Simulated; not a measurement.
# C2H3AlF2: molecular dynamics

The plan is to follow the molecule's vibrations and see whether its bonds hold. The start is relaxed first. Runs: 282 steps of 1 fs under a Langevin thermostat at 3000 K; 400 steps of 0.5 fs under a Langevin thermostat at 500 K. SMILES of the start: FC=[C](F)[AlH2].

All numbers below are computed with an electronic-structure code (UKS PBE0/STO-3G).

## 1. The starting structure

Bond lengths: F1–C2 1.358 Å, C2–C3 1.333 Å, C3–F4 1.354 Å, C3–Al5 2.026 Å, C2–H6 1.081 Å, Al5–H7 1.538 Å, Al5–H8 1.533 Å. Angles: F1–C2–C3 114.0°, F1–C2–H6 113.5°, C3–C2–H6 132.5°, C2–C3–F4 117.7°, C2–C3–Al5 111.2°, F4–C3–Al5 131.2°, C3–Al5–H7 117.8°, C3–Al5–H8 123.2°, H7–Al5–H8 119.0°.

As a file:

```xyz
8

F    -1.6049    0.5775   -0.1962
C    -0.7206    0.8253    0.8047
C     0.4537    0.2137    0.6539
F     1.3916    0.4092    1.6107
Al    0.4949   -0.8823   -1.0501
H    -1.1089    1.4830    1.5703
H     1.7758   -1.6740   -1.3624
H    -0.6815   -0.9524   -2.0310
```

## 2. Preparing the start

File input.yaml:

```yaml
crystal:
  periodic: [false, false, false]
  atoms:
    - { symbol: F, position_ang: [-1.60493, 0.57752, -0.19619] }
    - { symbol: C, position_ang: [-0.72063, 0.82531, 0.80474] }
    - { symbol: C, position_ang: [0.45366, 0.21374, 0.65385] }
    - { symbol: F, position_ang: [1.39157, 0.40918, 1.61074] }
    - { symbol: Al, position_ang: [0.49486, -0.88231, -1.05006] }
    - { symbol: H, position_ang: [-1.10891, 1.48297, 1.57035] }
    - { symbol: H, position_ang: [1.77583, -1.674, -1.36239] }
    - { symbol: H, position_ang: [-0.68145, -0.9524, -2.03104] }
magnetization:
  spin_polarized: true
basis:
  gaussian: { orbitals: STO-3G }
hamiltonian:
  xc: pbe0
relax:
  f_tol: 0.02
  max_steps: 40
output:
  orbitals: {}
```

Launch:

```
$ dft run input.yaml --threads 1 --pin off --max-ram 2048MiB --backend cpu --events-out ev --progress --plain --runs-dir out
```

Log, cut to the lines that bear on the results:

```text
Warning: RAYON_NUM_THREADS=1 ignored (pool sized by the plan → 1); use --threads N
[...]
Functional definition: PBE0
[...]
461 factors; integrals over basis functions are off by at most 1.2e-5 eV
[...]
mean field -13958.04944457 eV, -512.9488559824 hartree, gradient 2.3e-5 eV, S^2 0.000000; 0 other end points of the search recorded, 0 dependent functions left out
[...]
reference -13958.04945872 eV, -512.9488565020 hartree; 23, 23 occupied and 9, 9 virtual orbitals, 461 factors
relax step   1: F+E_penalty+E_count = -13958.04944457 eV  Δ(F+E_penalty+E_count) = +0.000e0 eV  max|allowed force component| = 1.609e0 eV/Å  Δτ_max = 0.0000 Å  (25 SCF iters, accepted)
[...]
relax step   7: F+E_penalty+E_count = -13958.45810160 eV  Δ(F+E_penalty+E_count) = -3.442e-5 eV  max|allowed force component| = 3.019e-2 eV/Å  Δτ_max = 0.0052 Å  (23 SCF iters, accepted)
[...]
relax step   8: F+E_penalty+E_count = -13958.45811973 eV  Δ(F+E_penalty+E_count) = -1.813e-5 eV  max|allowed force component| = 9.420e-3 eV/Å  Δτ_max = 0.0049 Å  (23 SCF iters, accepted)
461 factors; integrals over basis functions are off by at most 1.5e-5 eV
[...]
mean field -13958.45811973 eV, -512.9638745173 hartree, gradient 1.3e-5 eV, S^2 0.000000; 1 other end points of the search recorded, 0 dependent functions left out
[...]
reference -13958.45813305 eV, -512.9638750068 hartree; 23, 23 occupied and 9, 9 virtual orbitals, 461 factors
Total energy: -13958.45813305 eV, -512.9638750068 hartree
Atom 0 at    -1.881292     0.789526    -0.073099 Å, force     0.003940     0.000309     0.001176 eV/Å
Atom 1 at    -0.803728     0.840074     0.766209 Å, force    -0.004396    -0.001256    -0.005923 eV/Å
Atom 2 at     0.351089     0.164180     0.507909 Å, force    -0.000293     0.000665     0.002783 eV/Å
Atom 3 at     1.359370     0.304820     1.442905 Å, force     0.004709     0.000307     0.002273 eV/Å
Atom 4 at     0.586934    -0.920291    -1.046695 Å, force    -0.009420     0.004433     0.001684 eV/Å
Atom 5 at    -0.954661     1.472138     1.662440 Å, force     0.001829    -0.001337     0.000914 eV/Å
Atom 6 at     1.890653    -1.630366    -1.242627 Å, force    -0.000591     0.000888    -0.000084 eV/Å
Atom 7 at    -0.548365    -1.020072    -2.017042 Å, force     0.004221    -0.004009    -0.002822 eV/Å
Dipole moment:     0.017979    -0.058016    -0.079584 e Å
```

Wall time 36 s (1 thread of Arm Neoverse N1, shared host); peak memory 0.14 GiB.

Relaxation path:

| step | energy from step 1 (eV) | largest force component (eV/Å) |
| --- | --- | --- |
| 1 | 0.0000 | 1.6089 |
| 2 | -0.3313 | 0.5594 |
| 3 | -0.3863 | 0.4690 |
| 4 | -0.3902 | 0.3427 |
| 5 | -0.4077 | 0.1055 |
| 6 | -0.4086 | 0.0263 |
| 7 | -0.4087 | 0.0302 |
| 8 | -0.4087 | 0.0094 |

Step 1 is the start.

After: Bond lengths: F1–C2 1.367 Å, C2–C3 1.363 Å, C3–F4 1.382 Å, C3–Al5 1.910 Å, C2–H6 1.107 Å, Al5–H7 1.497 Å, Al5–H8 1.497 Å. Angles: F1–C2–C3 122.2°, F1–C2–H6 114.3°, C3–C2–H6 123.5°, C2–C3–F4 116.1°, C2–C3–Al5 122.7°, F4–C3–Al5 121.2°, C3–Al5–H7 118.9°, C3–Al5–H8 118.2°, H7–Al5–H8 123.0°.

## 3. Run 1

282 steps of 1 fs under a Langevin thermostat at 3000 K, from the relaxed start.

File input.yaml:

```yaml
crystal:
  periodic: [false, false, false]
  atoms:
    - { symbol: F, position_ang: [-1.881292, 0.789526, -0.073099] }
    - { symbol: C, position_ang: [-0.803728, 0.840074, 0.766209] }
    - { symbol: C, position_ang: [0.351089, 0.16418, 0.507909] }
    - { symbol: F, position_ang: [1.35937, 0.30482, 1.442905] }
    - { symbol: Al, position_ang: [0.586934, -0.920291, -1.046695] }
    - { symbol: H, position_ang: [-0.954661, 1.472138, 1.66244] }
    - { symbol: H, position_ang: [1.890653, -1.630366, -1.242627] }
    - { symbol: H, position_ang: [-0.548365, -1.020072, -2.017042] }
magnetization:
  spin_polarized: true
basis:
  gaussian: { orbitals: STO-3G }
hamiltonian:
  xc: pbe0
md:
  timestep: 1.0
  n_steps: 282
  ensemble: nvt_langevin
  temperature: 3000.0
  initial_velocities: maxwell_boltzmann
  seed: 83332
  friction: 0.01
```

Launch:

```
$ dft run input.yaml --threads 1 --pin off --max-ram 2048MiB --backend cpu --events-out ev --progress --plain --runs-dir out
```

Log, cut to the lines that bear on the results:

```text
Warning: RAYON_NUM_THREADS=1 ignored (pool sized by the plan → 1); use --threads N
[...]
[... 1 set-up line as earlier in the session ...]
[...]
460 factors; integrals over basis functions are off by at most 1.4e-5 eV
[...]
mean field -13958.45811620 eV, -512.9638743875 hartree, gradient 5.1e-6 eV, S^2 0.000000; 0 other end points of the search recorded, 0 dependent functions left out
[...]
reference -13958.45813000 eV, -512.9638748946 hartree; 23, 23 occupied and 9, 9 virtual orbitals, 460 factors
md step     0: t =     0.00 fs  T =  2625.0 K  F+E_penalty+E_count = -13958.45811620 eV  E_kin = 2.714460 eV  (25 SCF iters)
[...]
md step    20: t =    20.00 fs  T =  1503.4 K  F+E_penalty+E_count = -13957.41210995 eV  E_kin = 1.554657 eV  (29 SCF iters)
[...]
md step    40: t =    40.00 fs  T =  2282.7 K  F+E_penalty+E_count = -13956.77319393 eV  E_kin = 2.360538 eV  (132 SCF iters)
[...]
md step    60: t =    60.00 fs  T =  3742.7 K  F+E_penalty+E_count = -13957.84858847 eV  E_kin = 3.870271 eV  (30 SCF iters)
[...]
md step    80: t =    80.00 fs  T =  2221.5 K  F+E_penalty+E_count = -13956.64179734 eV  E_kin = 2.297174 eV  (30 SCF iters)
md step    81: t =    81.00 fs  T =  2102.3 K  F+E_penalty+E_count = -13956.56529225 eV  E_kin = 2.173970 eV  (30 SCF iters)
md step    82: t =    82.00 fs  T =  1961.5 K  F+E_penalty+E_count = -13956.46465258 eV  E_kin = 2.028378 eV  (29 SCF iters)
```

## 4. More of the same log: dynamics from the start

Output, continued, cut to the lines that bear on the results:

```text
md step    83: t =    83.00 fs  T =  1928.9 K  F+E_penalty+E_count = -13956.45208968 eV  E_kin = 1.994685 eV  (29 SCF iters)
[...]
md step   111: t =   111.00 fs  T =  2712.2 K  F+E_penalty+E_count = -13957.34477481 eV  E_kin = 2.804677 eV  (29 SCF iters)
[...]
md step   139: t =   139.00 fs  T =  3765.1 K  F+E_penalty+E_count = -13957.86689440 eV  E_kin = 3.893405 eV  (29 SCF iters)
[...]
md step   167: t =   167.00 fs  T =  3404.7 K  F+E_penalty+E_count = -13957.24928835 eV  E_kin = 3.520709 eV  (30 SCF iters)
[...]
md step   193: t =   193.00 fs  T =  4706.8 K  F+E_penalty+E_count = -13957.48447218 eV  E_kin = 4.867193 eV  (29 SCF iters)
md step   194: t =   194.00 fs  T =  4410.2 K  F+E_penalty+E_count = -13957.16388269 eV  E_kin = 4.560506 eV  (30 SCF iters)
```

## 5. More of the same log: dynamics from the start

The log, continued, cut to the lines that bear on the results:

```text
md step   195: t =   195.00 fs  T =  4525.2 K  F+E_penalty+E_count = -13957.01045894 eV  E_kin = 4.679413 eV  (30 SCF iters)
[...]
md step   217: t =   217.00 fs  T =  3801.9 K  F+E_penalty+E_count = -13956.44701642 eV  E_kin = 3.931464 eV  (31 SCF iters)
[...]
md step   239: t =   239.00 fs  T =  2558.7 K  F+E_penalty+E_count = -13957.21413498 eV  E_kin = 2.645853 eV  (30 SCF iters)
[...]
md step   261: t =   261.00 fs  T =  2730.8 K  F+E_penalty+E_count = -13956.34499354 eV  E_kin = 2.823832 eV  (31 SCF iters)
[...]
md step   281: t =   281.00 fs  T =  2960.0 K  F+E_penalty+E_count = -13956.25179954 eV  E_kin = 3.060874 eV  (30 SCF iters)
[...]
md step   282: t =   282.00 fs  T =  3494.9 K  F+E_penalty+E_count = -13956.72280254 eV  E_kin = 3.614016 eV  (28 SCF iters)
Total energy: -13956.72281616 eV, -512.9001032873 hartree
Atom 0 at     0.417143    -0.261984     0.992712 Å, force     3.080416     0.980638     0.090105 eV/Å
Atom 1 at     1.835012    -0.074438     1.265600 Å, force    -2.029627     2.755321    -0.805534 eV/Å
Atom 2 at     2.418283     1.201749     1.219859 Å, force    -2.786878    -2.537716    -1.229641 eV/Å
Atom 3 at     3.625377     1.213794     1.826672 Å, force     1.349389     0.834419    -0.049070 eV/Å
Atom 4 at     0.906365     2.369493     0.692117 Å, force     0.962879    -2.869724     3.289334 eV/Å
Atom 5 at     2.368798    -0.919229     1.643535 Å, force     0.308887    -1.382250     0.607277 eV/Å
Atom 6 at     0.581844     2.456150     2.256408 Å, force    -0.901985     1.302669    -2.010293 eV/Å
Atom 7 at     0.232257     1.999414    -0.608399 Å, force     0.016920     0.916643     0.107823 eV/Å
Dipole moment:    -0.106238     0.591829    -0.254778 e Å
```

It took 19 min on 1 thread of Arm Neoverse N1, shared host; peak memory 0.13 GiB.

## 6. What the atoms did

One step in 21; energies are changes from step 0:

| time (fs) | T (K) | potential energy change (meV/atom) |
| --- | --- | --- |
| 0.0 | 2625 | 0.0 |
| 21.0 | 1191 | 156.9 |
| 42.0 | 2707 | 209.5 |
| 63.0 | 2714 | 193.1 |
| 84.0 | 1957 | 240.9 |
| 105.0 | 3072 | 66.1 |
| 126.0 | 2383 | 157.6 |
| 147.0 | 3548 | 66.4 |
| 168.0 | 4062 | 115.1 |
| 189.0 | 3545 | 237.2 |
| 210.0 | 3655 | 255.7 |
| 231.0 | 3255 | 125.1 |
| 252.0 | 2955 | 161.4 |
| 273.0 | 3689 | 230.9 |
| 282.0 | 3495 | 216.9 |

time (fs), T (K) and a bar:
```
      0.0       2625 #############
     12.0       1057 #
     25.0        985 
     37.0       1853 #######
     49.0       2655 #############
     61.0       3608 #####################
     74.0       2691 #############
     86.0       1930 #######
     98.0       2657 #############
    110.0       2636 #############
    123.0       2227 ##########
    135.0       3164 #################
    147.0       3548 ####################
    159.0       2761 ##############
    172.0       4058 ########################
    184.0       3407 ###################
    196.0       4797 ##############################
    208.0       4619 #############################
    221.0       3354 ###################
    233.0       2635 #############
    245.0       2513 ############
    257.0       2952 ###############
    270.0       3215 ##################
    282.0       3495 ####################
```

Bonds that form or break, judged by distance (formed within 1.15 times the sum of covalent radii and held on average over 12 fs, broken when stretched by half; pairs already stretched at the start don't count as bonds):

| time (fs) | bond | event |
| --- | --- | --- |
| 142.0 | F1–Al5 | forms |
| 281.0 | F1–Al5 | breaks |

## 7. Positions and forces

Extended XYZ, with forces in eV/Å:

```xyz
8
time_fs=35.0 T=2099 dE=1.9750
F    -1.872    0.612    0.366   -4.610   -0.675   -2.790
C    -0.796    0.881    0.992   10.825   -2.888   -0.336
C     0.593    0.182    0.482   -4.370    1.189    1.349
F     1.653    0.023    1.364   -0.998    1.014   -0.011
Al    0.727   -0.829   -1.155    1.405   -0.287    0.564
H    -0.857    1.270    1.988   -0.247    0.717    1.437
H     1.979   -1.715   -1.546   -1.292    0.999    0.543
H    -0.465   -0.692   -1.984   -0.713   -0.069   -0.758
8
time_fs=70.0 T=2970 dE=1.4193
F    -1.492    0.804    1.014    2.752   -0.779    1.245
C    -0.136    0.505    1.366   -2.863    0.763   -0.202
C     0.746   -0.125    0.573    4.570    2.234    1.968
F     2.076    0.229    1.294   -3.250   -2.013   -2.568
Al    0.473   -0.519   -1.248   -1.232    0.084    2.524
H     0.328    0.846    2.328   -1.252    0.411   -0.097
H     1.558   -0.959   -1.974    2.554   -0.786   -2.157
H    -0.943   -0.650   -1.491   -1.279    0.086   -0.712
8
time_fs=106.0 T=2980 dE=0.6825
F    -1.026    0.753    1.159    2.800   -0.385    0.091
C     0.353    0.578    1.609   -4.756    0.645    0.996
C     1.225    0.274    0.656   -3.089   -0.224   -1.501
F     2.495    0.047    0.872    3.598   -0.506    0.584
Al    0.304    0.008   -1.026   -1.325   -0.446    0.655
H     0.307    0.654    2.709    0.975    0.136   -0.038
H     1.224    0.274   -2.100    0.770    0.344   -1.399
H    -1.099   -0.571   -1.370    1.028    0.437    0.613
8
time_fs=141.0 T=3384 dE=0.7533
F    -0.510    0.480    1.109   -0.708    1.625    0.269
C     0.759    0.629    1.758    1.889   -2.466   -3.998
C     1.579    0.139    0.766   -3.345    1.489   -0.835
F     2.844   -0.121    0.675    3.763   -0.448    0.984
Al    0.388    0.641   -0.683   -3.385    0.481   -0.839
H     0.911    0.941    2.743   -0.620    0.548    2.515
H     0.353    2.256   -1.017    0.308   -2.586    0.533
H    -0.671   -0.301   -1.558    2.099    1.356    1.371
8
time_fs=176.0 T=4097 dE=0.9901
F    -0.124    0.574    1.434   -1.615    1.004   -0.727
C     1.122    0.090    1.700    7.022   -2.281    1.862
C     2.080    0.353    0.707   -1.925   -0.329    1.331
F     3.460    0.026    0.986   -3.423    0.736   -1.107
Al    0.477    1.178   -0.351   -0.210    1.470    0.628
H     1.403   -0.447    2.719   -1.707    1.447   -2.047
H     0.602    2.833   -0.430   -0.269   -2.791    0.066
H    -0.853    0.424   -0.865    2.128    0.745   -0.006
8
time_fs=212.0 T=3446 dE=2.4716
F     0.101    0.361    1.396    2.415   -0.493   -1.772
C     1.426   -0.284    1.659   -4.773   -2.058    2.396
C     2.355    0.413    1.026   -1.700    0.239    2.890
F     3.642    0.588    1.141    3.768   -1.042    0.309
Al    1.307    1.563    0.087   -2.968    1.370    0.564
H     0.950   -1.120    2.340    2.739    0.990   -1.075
H     0.190    2.513    0.771    1.857   -0.203   -1.706
H     2.220    1.172   -1.054   -1.338    1.197   -1.606
8
time_fs=247.0 T=2303 dE=1.5282
F     0.498   -0.052    0.979   -8.779    0.183   -3.120
C     1.574   -0.139    1.630   12.048   -0.408    2.858
C     2.475    0.852    1.119   -1.286   -2.693    1.407
F     3.800    0.866    1.411    0.049    0.154    0.333
Al    1.197    2.006    0.354    1.000   -0.434    0.341
H     1.968   -1.147    2.084   -1.563    1.768   -0.616
H     1.478    3.288    1.061   -0.983    0.664   -0.298
H     0.401    1.408   -0.731   -0.485    0.767   -0.905
8
time_fs=282.0 T=3495 dE=1.7353
F     0.417   -0.262    0.993    3.080    0.981    0.090
C     1.835   -0.074    1.266   -2.030    2.755   -0.805
C     2.418    1.202    1.220   -2.787   -2.538   -1.230
F     3.625    1.214    1.827    1.349    0.834   -0.049
Al    0.906    2.369    0.692    0.963   -2.870    3.289
H     2.369   -0.919    1.643    0.309   -1.382    0.607
H     0.582    2.456    2.256   -0.902    1.303   -2.010
H     0.232    1.999   -0.608    0.017    0.917    0.108
```

On run 1: Against a set 3000 K the second half averages 3343 K with a spread of 764 K. The bonding pattern changes, first at 142.0 fs: F1–Al5 forms.

## 8. Run 2

400 steps of 0.5 fs under a Langevin thermostat at 500 K, from the relaxed start.

Edit input.yaml of step 3 so:

```diff
@@ -18,8 +18,8 @@
 md:
-  timestep: 1.0
-  n_steps: 282
+  timestep: 0.5
+  n_steps: 400
   ensemble: nvt_langevin
-  temperature: 3000.0
+  temperature: 500.0
   initial_velocities: maxwell_boltzmann
-  seed: 83332
+  seed: 95126
   friction: 0.01
```

Launch:

```
$ dft run input.yaml --threads 1 --pin off --max-ram 2048MiB --backend cpu --events-out ev --progress --plain --runs-dir out
```

Log, cut to the lines that bear on the results:

```text
Warning: RAYON_NUM_THREADS=1 ignored (pool sized by the plan → 1); use --threads N
[...]
[... 1 set-up line as earlier in the session ...]
[...]
460 factors; integrals over basis functions are off by at most 1.4e-5 eV
[...]
mean field -13958.45811620 eV, -512.9638743875 hartree, gradient 5.1e-6 eV, S^2 0.000000; 0 other end points of the search recorded, 0 dependent functions left out
[...]
reference -13958.45813000 eV, -512.9638748946 hartree; 23, 23 occupied and 9, 9 virtual orbitals, 460 factors
md step     0: t =     0.00 fs  T =   437.5 K  F+E_penalty+E_count = -13958.45811620 eV  E_kin = 0.452410 eV  (25 SCF iters)
[...]
md step    25: t =    12.50 fs  T =   329.3 K  F+E_penalty+E_count = -13958.18066035 eV  E_kin = 0.340544 eV  (30 SCF iters)
[...]
md step    50: t =    25.00 fs  T =   411.5 K  F+E_penalty+E_count = -13958.25593684 eV  E_kin = 0.425489 eV  (25 SCF iters)
[...]
md step    75: t =    37.50 fs  T =   398.2 K  F+E_penalty+E_count = -13958.14728109 eV  E_kin = 0.411752 eV  (30 SCF iters)
[...]
md step    99: t =    49.50 fs  T =   611.5 K  F+E_penalty+E_count = -13958.25494906 eV  E_kin = 0.632346 eV  (29 SCF iters)
md step   100: t =    50.00 fs  T =   649.4 K  F+E_penalty+E_count = -13958.27395686 eV  E_kin = 0.671551 eV  (30 SCF iters)
```

(Continued in part 2 of 2.)
